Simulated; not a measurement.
# C: from a guess to a relaxed structure

Where does this trial cell of C go when cell and atoms are let free?

Computed with an electronic-structure code (DFT PBE, scalar-relativistic, plane waves, PAW, unless a step's input says otherwise).

### Step 1. The starting structure

The structure is tetragonal, space group P4_322 (No. 95). The conventional cell has a = 4.470 Å, b = 4.470 Å, c = 2.390 Å, α = 90.00°, β = 90.00°, γ = 90.00°. C (site symmetry 1) has 4 C at 1.48 to 1.54 Å as nearest neighbours.

Structure file:

```cif
data_structure
_symmetry_space_group_name_H-M 'P 1'
_symmetry_Int_Tables_number 1
_cell_length_a 4.4700
_cell_length_b 4.4700
_cell_length_c 2.3902
_cell_angle_alpha 90.000
_cell_angle_beta 90.000
_cell_angle_gamma 90.000
_cell_volume 47.76
loop_
_atom_site_label
_atom_site_type_symbol
_atom_site_fract_x
_atom_site_fract_y
_atom_site_fract_z
_atom_site_occupancy
C1 C 0.10322 0.32960 0.24165 1
C2 C 0.89678 0.67040 0.74165 1
C3 C 0.67040 0.10322 0.99165 1
C4 C 0.32960 0.89678 0.49165 1
C5 C 0.32960 0.10322 0.00835 1
C6 C 0.67040 0.89678 0.50835 1
C7 C 0.89678 0.32960 0.75835 1
C8 C 0.10322 0.67040 0.25835 1
```

A structure generator made this guess: 4-connected net of one element (P4_322, No. 95). The dimensions are guesses.

### Step 2. The guess as it stands, on a coarse mesh

input.yaml reads:

```yaml
crystal:
  lattice:
    - [4.47004048, 0.0, 0.0]
    - [0.0, 4.47004048, 0.0]
    - [0.0, 0.0, 2.39019943]
  atoms:
    - { symbol: C, position: [0.10322081, 0.32960157, 0.24164696] }
    - { symbol: C, position: [0.89677919, 0.67039843, 0.74164696] }
    - { symbol: C, position: [0.67039843, 0.10322081, 0.99164696] }
    - { symbol: C, position: [0.32960157, 0.89677919, 0.49164696] }
    - { symbol: C, position: [0.32960157, 0.10322081, 0.00835304] }
    - { symbol: C, position: [0.67039843, 0.89677919, 0.50835304] }
    - { symbol: C, position: [0.89677919, 0.32960157, 0.75835304] }
    - { symbol: C, position: [0.10322081, 0.67039843, 0.25835304] }
basis:
  ecutwfc: 420
kpoints:
  mp_grid: { grid: [4, 4, 8] }
hamiltonian:
  xc: pbe
scf:
  occupations: { method: gaussian, width: 0.1 }
  lower_state_search: "off"
output:
  forces: true
  stress: true
  eigenvalues: true
```

On the command line:

```
$ dft run input.yaml --threads 1 --pin off --max-ram 2560MiB --backend cpu --events-out ev --progress --plain --runs-dir out
```

Output, shortened:

```text
[...]
SCF converged after 6 iterations
Free energy (F): -1996.843960 eV
[...]
E sigma→0 (E₀):  -1996.843960 eV
Fermi energy:    13.054798 eV
[...]
--- Forces (eV/Å), atoms counted from 1 ---
  atom   1  C      0.38384693    -0.08256205    -2.33807282
  atom   2  C     -0.38384693     0.08256205    -2.33807282
  atom   3  C      0.08256205     0.38384693    -2.33807282
  atom   4  C     -0.08256205    -0.38384693    -2.33807282
  atom   5  C     -0.08256205     0.38384693     2.33807282
  atom   6  C      0.08256205    -0.38384693     2.33807282
  atom   7  C     -0.38384693    -0.08256205     2.33807282
  atom   8  C      0.38384693     0.08256205     2.33807282
[...]
--- Stress (GPa, compression-positive) ---
       45.549221       0.000000       0.000000
        0.000000      45.549221      -0.000000
        0.000000      -0.000000      56.167295
  P = ⅓ Tr σ = 49.0886 GPa (490.886 kbar)
--- Band table (eV; the first three rows and the last of 30) ---
  k-point 0: bands = ["-10.0257", "-7.1176", "-3.6244", "-3.6244", "0.1619", "2.1997", "3.4961", "3.4961", "5.9778", "7.5445", "7.5445", "10.0105", "11.4902", "11.6644", "11.6644", "12.0286", "18.2435", "18.2435", "18.6219", "19.7460", "20.3070", "20.3070", "21.4643"]
[...]
```

Run time: 3.2 s. Hardware: 1 thread of Arm Neoverse V1, shared host; peak memory 0.3 GiB.

From the probe: pressure 49.1 GPa, largest force 2.37 eV/Å, gap on this mesh 2.05 eV. A cheap, loose relaxation comes first.

(Part 1 of 4 ends here.)
